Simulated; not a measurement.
**BP (zinc blende): phonons**

Aim: for BP (zinc blende), 8 runs in a chain (phonons).

Computed with an electronic-structure code (DFT PBEsol, scalar-relativistic, plane waves, PAW, unless a step's input says otherwise).

## (1) Starting point

It takes space group F-43m (No. 216, cubic). Conventional cell: a = 4.535 Å, b = 4.535 Å, c = 4.535 Å, α = 90.00°, β = 90.00°, γ = 90.00°. B (site symmetry -43m) is surrounded by 4 P at 1.96 Å. Around P (site symmetry -43m) lie 4 B at 1.96 Å.

As a file:

```
B P
1.0
     0.00000    2.26750    2.26750
     2.26750    0.00000    2.26750
     2.26750    2.26750    0.00000
B P
1 1
Direct
  0.00000 0.00000 0.00000
  0.25000 0.25000 0.25000
```

## (2) Phonons: BP (zinc blende), no spin

input.yaml

```yaml
crystal:
  lattice:
    - [0.0, 2.2675, 2.2675]
    - [2.2675, 0.0, 2.2675]
    - [2.2675, 2.2675, 0.0]
  atoms:
    - { symbol: B, position: [0.0, 0.0, 0.0] }
    - { symbol: P, position: [0.25, 0.25, 0.25] }
scf:
  occupations: { method: fixed }
output: {}
hamiltonian:
  xc: pbesol
basis:
  ecutwfc: 520
kpoints:
  mp_grid: { grid: [3, 3, 3] }
phonons:
  method: dfpt
  dielectric: true
  eigenvectors: false
  rigid_motions: translations
```

Command:

```console
> dft run input.yaml --threads 2 --pin off --max-ram 6144MiB --backend cpu --events-out ev --progress --plain --runs-dir out
```

What it wrote:

```text
Warning: RAYON_NUM_THREADS=2 ignored (pool sized by the plan → 2); use --threads N
Engine: dft, aarch64-unknown-linux-gnu
Pseudopotentials: kind: paw
Pseudopotential: B, paw, valence charge 3, recommended cutoff 420 eV (normal), B.paw
Pseudopotential: P, paw, valence charge 5, recommended cutoff 420 eV (normal), P.paw
Functional definition: PBEsol
  exchange = pbesol_x
  correlation = pbesol_c
Crystal: 2 atoms, lattice volume = 23.317 Å³
Basis set: ecut = 520 eV, 609 PW (Γ), exchange–correlation on 48×48×48 points (8 copies of the dense FFT grid, shifted against one another)
Bands: 8, of which v1, the nominal top of the filled ones, is band 4 counted from 1 (3 counted from 0)
Symmetry: 24 space group operations
k-points: 8 of 27 (irreducible under 4 space group operations, time reversal used)
Non-local potential: B, projectors of the file, l = 0: 2, l = 1: 2, l = 2: 1
Non-local potential: P, projectors of the file, l = 0: 2, l = 1: 2, l = 2: 2
PAW form: soft (Blöchl's): semilocal exchange-correlation on the pseudo side does not see the compensation charge
PAW frozen core: B, regenerated for the run's functional, and the local potential with it (the file was generated under x = pbe(κ = 0.804, μ = 0.2195149727645171), c = pbe(β = 0.06672455060314922))
PAW frozen core: P, regenerated for the run's functional, and the local potential with it (the file was generated under x = pbe(κ = 0.804, μ = 0.2195149727645171), c = pbe(β = 0.06672455060314922))
PAW one-centre angular grid: B, 110 points (default); XC on 64 Gauss nodes
PAW one-centre angular grid: P, 110 points (default); XC on 64 Gauss nodes
Initial density: superposition of atomic densities (neutral atoms: chi_scale 0, normalization atom), corrected by the library's trained network
Initial wavefunctions: pseudopotential atomic-orbital guess
Functional: x = pbesol(κ = 0.804, μ = 0.12345679012345678), c = pbesol(β = 0.046)
SCF iter   1: F=—  HF=-892.947995 eV  |F-HF|=—  |Δ(HF+E_count)|=         —  Δρ=3.73e-3  dr2=3.24e-3  ethr=1.77e-3  ⟨swp⟩=5.2  Hψ=473  notcnv=0  defer=12
preconditioner: auto → none  [insulator: Δε(μ)=1.250 eV  Ē_g=12.849 eV  n_scr=0 (ndim 8)  ℏωp=21.8 eV  f_vac=0.000  ε∞_Penn≈3.9]
SCF iter   2: F=—  HF=-892.947006 eV  |F-HF|=—  |Δ(HF+E_count)|=   9.88e-4  Δρ=1.65e-3  dr2=5.83e-4  ethr=4.05e-5  ⟨swp⟩=2.4  Hψ=154  notcnv=0  defer=13
SCF iter   3: F=—  HF=-892.946934 eV  |F-HF|=—  |Δ(HF+E_count)|=   7.20e-5  Δρ=8.71e-4  dr2=2.29e-4  ethr=7.29e-6  ⟨swp⟩=2.8  Hψ=115  notcnv=0  defer=13
SCF iter   4: F=—  HF=-892.946866 eV  |F-HF|=—  |Δ(HF+E_count)|=   6.85e-5  Δρ=1.93e-4  dr2=8.75e-6  ethr=2.86e-6  ⟨swp⟩=2.0  Hψ=93  notcnv=0  defer=13
SCF iter   5: F=—  HF=-892.946865 eV  |F-HF|=—  |Δ(HF+E_count)|=   8.11e-7  Δρ=8.79e-5  dr2=2.36e-6  ethr=1.09e-7  ⟨swp⟩=2.0  Hψ=95  notcnv=0  defer=11
SCF iter   6: F=—  HF=-892.946865 eV  |F-HF|=—  |Δ(HF+E_count)|=   3.32e-7  Δρ=3.21e-5  dr2=3.15e-7  ethr=2.95e-8  ⟨swp⟩=1.4  Hψ=71  notcnv=0  defer=11
SCF iter   7: F=—  HF=-892.946864 eV  |F-HF|=—  |Δ(HF+E_count)|=   3.48e-7  Δρ=5.49e-6  dr2=9.30e-9  ethr=3.93e-9  ⟨swp⟩=2.0  Hψ=95  notcnv=0  defer=11
SCF iter   8: F=-892.946864 eV  HF=-892.946864 eV  |F-HF|=4.98e-11  |Δ(HF+E_count)|=   2.96e-9  Δρ=4.48e-7  dr2=6.38e-11  ethr=1.25e-12  ⟨swp⟩=8.4  Hψ=498  notcnv=0
SCF 1 converged in 8 iterations: F = -892.946864 eV  dr2 = 6.38e-11
NSCF: frozen V_eff on 6 k-points
DFPT response loops at Γ: preconditioner auto → none (the input reference at scf.mixing.eps_inf says where Resta's filter doesn't serve); β = 0.50; Broyden in place of MSR1
── the response to a field inside a basis, on 6×6×6 k-points: an SCF that follows is theirs, and a resumed run solves both again ──
Bands: 5, of which v1, the nominal top of the filled ones, is band 4 counted from 1 (3 counted from 0)
k-points: 28 of 216 (irreducible under 6 space group operations, time reversal used)
Initial density: handed on by an earlier stage of this run
Initial wavefunctions: pseudopotential atomic-orbital guess (no wavefunctions were taken with the density)
Eigensolver: Dense (28 Hₖ)
SCF iter   1: F=—  HF=-893.594859 eV  |F-HF|=—  |Δ(HF+E_count)|=         —  Δρ=7.58e-3  dr2=1.54e-2  ethr=1.00e-1
preconditioner: auto → none  [insulator: Δε(μ)=1.564 eV  Ē_g=9.812 eV  n_scr=0 (ndim 8)  ℏωp=21.8 eV  f_vac=0.000  ε∞_Penn≈5.9]
SCF iter   2: F=—  HF=-893.589998 eV  |F-HF|=—  |Δ(HF+E_count)|=   4.86e-3  Δρ=2.61e-3  dr2=1.64e-3  ethr=1.93e-4
SCF iter   3: F=—  HF=-893.589568 eV  |F-HF|=—  |Δ(HF+E_count)|=   4.30e-4  Δρ=6.21e-4  dr2=9.45e-5  ethr=2.06e-5
SCF iter   4: F=—  HF=-893.589547 eV  |F-HF|=—  |Δ(HF+E_count)|=   2.14e-5  Δρ=1.70e-4  dr2=3.42e-6  ethr=1.18e-6
SCF iter   5: F=-893.589549 eV  HF=-893.589549 eV  |F-HF|=1.18e-8  |Δ(HF+E_count)|=   1.62e-6  Δρ=8.12e-6  dr2=7.97e-9  ethr=4.28e-8
SCF 1 converged in 5 iterations: F = -893.589549 eV  dr2 = 7.97e-9
DFPT response loops at Γ: mixed as the last ones told, above
WARN: field response: ε∞ stands inside a basis, on 6×6×6 points; the force constants stand on the 3×3×3 k-mesh, whose period is 7.74 times the interband length at k = (0.0000, 0.0000, 0.0000), direct gap 3.313 eV, under 14: take them and everything formed from them as unconverged, and compare with a denser kpoints.mp_grid
SCF converged after 8 iterations
Free energy (F): -892.946864 eV
Harris-Foulkes:  -892.946864 eV  (|F-HF|=4.98e-11)
Internal energy: -892.946864 eV  (E = F + TS)
E sigma→0 (E₀):  -892.946864 eV
Fermi energy:    9.363336 eV
--- Per-component energies (eV) ---
  E_band       = 23.146699
  E_kinetic    = 123.741274
  E_local      = -69.106579  (includes V_loc(G=0)·N_el)
  E_nonlocal   = 44.727712
  E_hartree    = 17.427061
  E_xc         = -94.458074
  E_vxc        = -100.692578  (∫ρ·V_xc dr)
  E_paw        = -629.658686  (= ΣΔE_a)
  E_vpaw       = -10.377243  (= ΣTr[D̂ρ^β])
  E_aug_tail   = -0.000002  (compensation charges beyond the density's cutoff)
  E_ewald      = -285.680377
  E_core_change = 0.060807  (= ΣΔE_core)
  E_smearing   = -0.000000  (= −TS)
  E_closure    = -0.000000  (closes the sum)
  Σ components = -892.946864   (vs F -892.946864, Δ=0.00e0)
--- Band table (eV; the first three rows and the last of 8) ---
  k-point 0: bands = ["-6.1840", "9.3633", "9.3633", "9.3633", "12.6762", "12.6762", "12.6762", "16.7293"]
  k-point 1: bands = ["-4.2543", "2.5549", "7.8762", "7.8762", "13.1826", "14.1114", "14.1114", "19.2918"]
  k-point 2: bands = ["-3.5770", "3.7469", "5.8182", "5.8182", "10.5858", "12.4607", "18.9070", "18.9070"]
  k-point 7: bands = ["-1.7149", "1.4900", "2.9056", "6.2621", "11.8311", "17.4463", "17.8236", "19.0596"]
--- Phonons (Γ-DFPT): 2 representative perturbations + reference, on 8 of 27 k-points (Σ response iterations 6) ---
  k mesh reduced under 4 symmetry operations, with k and −k counted as one. Each operation leaves every solved perturbation unchanged. A smaller set is not considered because the run solves the response to a homogeneous field
  ASR residual: 1.941e-4 → 0.000e0 eV/Å²; symmetrization residual: 2.694e-7 eV/Å²
  ASR residual per site (eV/Å²): 1.57e-4 1.94e-4
  Γ frequencies (cm⁻¹): 0.00 0.00 0.00 847.93 847.93 847.93
  ε∞ (high-frequency dielectric tensor):
        9.307849     0.000000     0.000000
        0.000000     9.307849     0.000000
        0.000000     0.000000     9.307849
  ε⁰ (static dielectric tensor: ions relaxed, cell fixed):
        9.410847     0.000000     0.000000
        0.000000     9.410847     0.000000
        0.000000     0.000000     9.410847
  ε⁰ − ε∞ (ionic part):
        0.102998     0.000000    -0.000000
        0.000000     0.102998     0.000000
       -0.000000     0.000000     0.102998
  softest optical mode at Γ: 847.93 cm⁻¹; the repairs (sum rule, projections) moved no ω² at Γ by more than (2.00 cm⁻¹)²
  Born effective charges Z* (e; rows j = field, columns β = displacement):
    site 0:
        -0.53028   -0.00000    0.00000
         0.00000   -0.53028    0.00000
         0.00000   -0.00000   -0.53028
    site 1:
         0.53028    0.00000   -0.00000
        -0.00000    0.53028   -0.00000
        -0.00000    0.00000    0.53028
  Z* charge neutrality: 9.108e-4 e pre-enforcement
  solved inside a basis spanned on kpoints, on 6×6×6 k-points, its susceptibility summed on 12×12×12: ε∞ is read to err by 3.3e-2, Z* by 6.0e-3 e (field_mesh: kpoints solves on kpoints); Z* is corrected for what the basis lacks
  optical modes at Γ without the LO–TO term, one row a degenerate level:
      ω (cm⁻¹)  modes    IR ((D/Å)²/amu)
        847.93      3             2.4288
  optical modes at Γ + LO–TO along q̂ = [1.0000, 0.0000, 0.0000]:
      ω (cm⁻¹)  modes    IR ((D/Å)²/amu)
        847.93      2             1.6192
        852.61      1             0.8096
  optical modes at Γ + LO–TO along q̂ = [0.0000, 1.0000, 0.0000]:
      ω (cm⁻¹)  modes    IR ((D/Å)²/amu)
        847.93      2             1.6192
        852.61      1             0.8096
  optical modes at Γ + LO–TO along q̂ = [0.0000, 0.0000, 1.0000]:
      ω (cm⁻¹)  modes    IR ((D/Å)²/amu)
        847.93      2             1.6192
        852.61      1             0.8096
```

Run time: 5.5 s. Hardware: 2 threads of Arm Neoverse V1, shared host; peak memory 0.32 GiB.

Optical levels at the zone centre, without the three acoustic modes and without the macroscopic field of LO modes (i: imaginary):

```tsv
cm⁻¹	modes	IR intensity ((D/Å)²/amu)
848	3	2.43
```

Born effective charges (e), diagonal parts, one row a distinct site:

```tsv
atom	Z*xx	Z*yy	Z*zz	mean
B1	-0.53	-0.53	-0.53	-0.53
P2	0.53	0.53	0.53	0.53
```

Each polar mode adds Δε = (4.92064×10⁷/V)·S/ν² along x (S its oscillator strength in e²/amu, ν in cm⁻¹, V = 23.32 Å³):

```tsv
ν (cm⁻¹)	S_xx	Δε
847.9	0.0351	0.10
```

The sum is 0.10; with ε∞,xx = 9.31 that makes 9.41, and the run's static tensor has 9.41.

For a wave vector along x the longitudinal modes lie at 853 cm⁻¹. The Lyddane–Sachs–Teller product Π(ν_LO/ν_TO)² = 1.01 matches ε0/ε∞ = 1.01.

## (3) Phonons: mesh 4×4×4

Edit input.yaml of step 2 so:

```diff
@@ -16,3 +16,3 @@
 kpoints:
-  mp_grid: { grid: [3, 3, 3] }
+  mp_grid: { grid: [4, 4, 4] }
 phonons:
```

Command:

```console
> dft run input.yaml --threads 2 --pin off --max-ram 6144MiB --backend cpu --events-out ev --progress --plain --runs-dir out
```

What it wrote:

```text
Warning: RAYON_NUM_THREADS=2 ignored (pool sized by the plan → 2); use --threads N
[... 7 set-up lines as earlier in the session ...]
Crystal: 2 atoms, lattice volume = 23.317 Å³
Basis set: ecut = 520 eV, 609 PW (Γ), exchange–correlation on 48×48×48 points (8 copies of the dense FFT grid, shifted against one another)
Bands: 8, of which v1, the nominal top of the filled ones, is band 4 counted from 1 (3 counted from 0)
[... 1 set-up line as earlier in the session ...]
k-points: 18 of 64 (irreducible under 4 space group operations, time reversal used)
[... 10 set-up lines as earlier in the session ...]
SCF iter   1: F=—  HF=-893.412114 eV  |F-HF|=—  |Δ(HF+E_count)|=         —  Δρ=2.31e-3  dr2=1.51e-3  ethr=1.77e-3  ⟨swp⟩=5.1  Hψ=1052  notcnv=0  defer=33
preconditioner: auto → none  [insulator: Δε(μ)=1.187 eV  Ē_g=12.671 eV  n_scr=0 (ndim 8)  ℏωp=21.8 eV  f_vac=0.000  ε∞_Penn≈3.9]
SCF iter   2: F=—  HF=-893.411962 eV  |F-HF|=—  |Δ(HF+E_count)|=   1.52e-4  Δρ=1.07e-3  dr2=2.85e-4  ethr=1.89e-5  ⟨swp⟩=2.8  Hψ=398  notcnv=0  defer=31
SCF iter   3: F=—  HF=-893.411887 eV  |F-HF|=—  |Δ(HF+E_count)|=   7.52e-5  Δρ=4.20e-4  dr2=2.20e-5  ethr=3.56e-6  ⟨swp⟩=2.7  Hψ=226  notcnv=0  defer=34
SCF iter   4: F=—  HF=-893.411898 eV  |F-HF|=—  |Δ(HF+E_count)|=   1.17e-5  Δρ=1.27e-4  dr2=4.82e-6  ethr=2.76e-7  ⟨swp⟩=2.0  Hψ=215  notcnv=0  defer=29
SCF iter   5: F=—  HF=-893.411895 eV  |F-HF|=—  |Δ(HF+E_count)|=   3.47e-6  Δρ=1.40e-5  dr2=5.76e-8  ethr=6.02e-8  ⟨swp⟩=2.1  Hψ=206  notcnv=0  defer=27
SCF iter   6: F=—  HF=-893.411896 eV  |F-HF|=—  |Δ(HF+E_count)|=   1.46e-6  Δρ=2.06e-6  dr2=1.30e-9  ethr=7.20e-10  ⟨swp⟩=2.2  Hψ=210  notcnv=0  defer=25
SCF iter   7: F=-893.411896 eV  HF=-893.411896 eV  |F-HF|=8.07e-12  |Δ(HF+E_count)|=  4.00e-10  Δρ=1.89e-7  dr2=1.10e-11  ethr=1.25e-12  ⟨swp⟩=11.3  Hψ=982  notcnv=0
SCF 1 converged in 7 iterations: F = -893.411896 eV  dr2 = 1.10e-11
NSCF: frozen V_eff on 5 k-points
DFPT response loops at Γ: preconditioner auto → none (the input reference at scf.mixing.eps_inf says where Resta's filter doesn't serve); β = 0.50; Broyden in place of MSR1
── the response to a field inside a basis, on 6×6×6 k-points: an SCF that follows is theirs, and a resumed run solves both again ──
Bands: 5, of which v1, the nominal top of the filled ones, is band 4 counted from 1 (3 counted from 0)
k-points: 28 of 216 (irreducible under 6 space group operations, time reversal used)
[... 2 set-up lines as earlier in the session ...]
Eigensolver: Dense (28 Hₖ)
SCF iter   1: F=—  HF=-893.590452 eV  |F-HF|=—  |Δ(HF+E_count)|=         —  Δρ=2.80e-3  dr2=2.14e-3  ethr=1.00e-1
preconditioner: auto → none  [insulator: Δε(μ)=1.603 eV  Ē_g=9.826 eV  n_scr=0 (ndim 8)  ℏωp=21.8 eV  f_vac=0.000  ε∞_Penn≈5.9]
SCF iter   2: F=—  HF=-893.589780 eV  |F-HF|=—  |Δ(HF+E_count)|=   6.72e-4  Δρ=9.69e-4  dr2=2.31e-4  ethr=2.67e-5
SCF iter   3: F=—  HF=-893.589723 eV  |F-HF|=—  |Δ(HF+E_count)|=   5.72e-5  Δρ=2.30e-4  dr2=1.31e-5  ethr=2.88e-6
SCF iter   4: F=—  HF=-893.589720 eV  |F-HF|=—  |Δ(HF+E_count)|=   2.76e-6  Δρ=6.56e-5  dr2=5.17e-7  ethr=1.64e-7
SCF iter   5: F=-893.589720 eV  HF=-893.589720 eV  |F-HF|=1.85e-9  |Δ(HF+E_count)|=   2.79e-7  Δρ=3.31e-6  dr2=1.26e-9  ethr=6.46e-9
SCF 1 converged in 5 iterations: F = -893.589720 eV  dr2 = 1.26e-9
DFPT response loops at Γ: mixed as the last ones told, above
WARN: field response: ε∞ stands inside a basis, on 6×6×6 points; the force constants stand on the 4×4×4 k-mesh, whose period is 8.57 times the interband length at k = (0.0000, 0.2500, 0.2500), direct gap 4.470 eV, under 14: take them and everything formed from them as unconverged, and compare with a denser kpoints.mp_grid
SCF converged after 7 iterations
Free energy (F): -893.411896 eV
Harris-Foulkes:  -893.411896 eV  (|F-HF|=8.07e-12)
Internal energy: -893.411896 eV  (E = F + TS)
E sigma→0 (E₀):  -893.411896 eV
Fermi energy:    9.292542 eV
--- Per-component energies (eV) ---
  E_band       = 22.262743
  E_kinetic    = 122.245521
  E_local      = -68.122824  (includes V_loc(G=0)·N_el)
  E_nonlocal   = 45.052061
  E_hartree    = 16.975958
  E_xc         = -94.304511
  E_vxc        = -100.502091  (∫ρ·V_xc dr)
  E_paw        = -629.638530  (= ΣΔE_a)
  E_vpaw       = -10.361843  (= ΣTr[D̂ρ^β])
  E_aug_tail   = -0.000002  (compensation charges beyond the density's cutoff)
  E_ewald      = -285.680377
  E_core_change = 0.060807  (= ΣΔE_core)
  E_smearing   = -0.000000  (= −TS)
  E_closure    = -0.000000  (closes the sum)
  Σ components = -893.411896   (vs F -893.411896, Δ=0.00e0)
--- Band table (eV; the first three rows and the last of 18) ---
  k-point 0: bands = ["-6.2272", "9.2925", "9.2925", "9.2925", "12.6384", "12.6384", "12.6384", "16.6610"]
  k-point 1: bands = ["-5.1158", "4.4057", "8.1652", "8.1652", "13.2342", "13.9960", "13.9960", "18.8235"]
  k-point 2: bands = ["-2.8677", "0.1750", "7.5239", "7.5239", "13.0164", "13.9140", "13.9140", "19.2067"]
  k-point 17: bands = ["-1.0536", "1.2300", "3.5268", "3.7344", "14.5024", "15.9074", "16.4775", "16.6906"]
--- Phonons (Γ-DFPT): 2 representative perturbations + reference, on 18 of 64 k-points (Σ response iterations 6) ---
  k mesh reduced under 4 symmetry operations, with k and −k counted as one. Each operation leaves every solved perturbation unchanged. A smaller set is not considered because the run solves the response to a homogeneous field
  ASR residual: 8.040e-5 → 0.000e0 eV/Å²; symmetrization residual: 4.439e-7 eV/Å²
  ASR residual per site (eV/Å²): 6.49e-5 8.04e-5
  Γ frequencies (cm⁻¹): 0.00 0.00 0.00 818.86 818.86 818.86
  ε∞ (high-frequency dielectric tensor):
        9.307570     0.000000    -0.000000
        0.000000     9.307570    -0.000000
       -0.000000    -0.000000     9.307570
  ε⁰ (static dielectric tensor: ions relaxed, cell fixed):
        9.417982     0.000000    -0.000000
        0.000000     9.417982    -0.000000
       -0.000000    -0.000000     9.417982
  ε⁰ − ε∞ (ionic part):
        0.110412    -0.000000     0.000000
       -0.000000     0.110412    -0.000000
        0.000000    -0.000000     0.110412
  softest optical mode at Γ: 818.86 cm⁻¹; the repairs (sum rule, projections) moved no ω² at Γ by more than (1.30 cm⁻¹)²
  Born effective charges Z* (e; rows j = field, columns β = displacement):
    site 0:
        -0.53021    0.00000   -0.00000
        -0.00000   -0.53021    0.00000
        -0.00000   -0.00000   -0.53021
    site 1:
         0.53021   -0.00000    0.00000
         0.00000    0.53021   -0.00000
         0.00000    0.00000    0.53021
  Z* charge neutrality: 9.246e-4 e pre-enforcement
  solved inside a basis spanned on kpoints, on 6×6×6 k-points, its susceptibility summed on 12×12×12: ε∞ is read to err by 3.3e-2, Z* by 6.0e-3 e (field_mesh: kpoints solves on kpoints); Z* is corrected for what the basis lacks
  optical modes at Γ without the LO–TO term, one row a degenerate level:
      ω (cm⁻¹)  modes    IR ((D/Å)²/amu)
        818.86      3             2.4281
  optical modes at Γ + LO–TO along q̂ = [1.0000, 0.0000, 0.0000]:
      ω (cm⁻¹)  modes    IR ((D/Å)²/amu)
        818.86      2             1.6187
        823.70      1             0.8094
  optical modes at Γ + LO–TO along q̂ = [0.0000, 1.0000, 0.0000]:
      ω (cm⁻¹)  modes    IR ((D/Å)²/amu)
        818.86      2             1.6187
        823.70      1             0.8094
  optical modes at Γ + LO–TO along q̂ = [0.0000, 0.0000, 1.0000]:
      ω (cm⁻¹)  modes    IR ((D/Å)²/amu)
        818.86      2             1.6187
        823.70      1             0.8094
```

It took 6.2 s on 2 threads of Arm Neoverse V1, shared host; peak memory 0.32 GiB.

Optical levels at the zone centre, without the three acoustic modes and without the macroscopic field of LO modes (i: imaginary):

```tsv
cm⁻¹	meV	modes	IR intensity ((D/Å)²/amu)
819	101.5	3	2.43
```

Born effective charges (e), diagonal parts, one row a distinct site:

```tsv
atom	Z*xx	Z*yy	Z*zz	mean
B1	-0.53	-0.53	-0.53	-0.53
P2	0.53	0.53	0.53	0.53
```

Each polar mode adds Δε = (4.92064×10⁷/V)·S/ν² along x (S its oscillator strength in e²/amu, ν in cm⁻¹, V = 23.32 Å³):

```tsv
ν (cm⁻¹)	S_xx	Δε
818.9	0.0351	0.11
```

The sum is 0.11; with ε∞,xx = 9.31 that makes 9.42, and the run's static tensor has 9.42.

For a wave vector along x the longitudinal modes lie at 824 cm⁻¹. The Lyddane–Sachs–Teller product Π(ν_LO/ν_TO)² = 1.01 matches ε0/ε∞ = 1.01.

(Continued in part 2 of 4.)
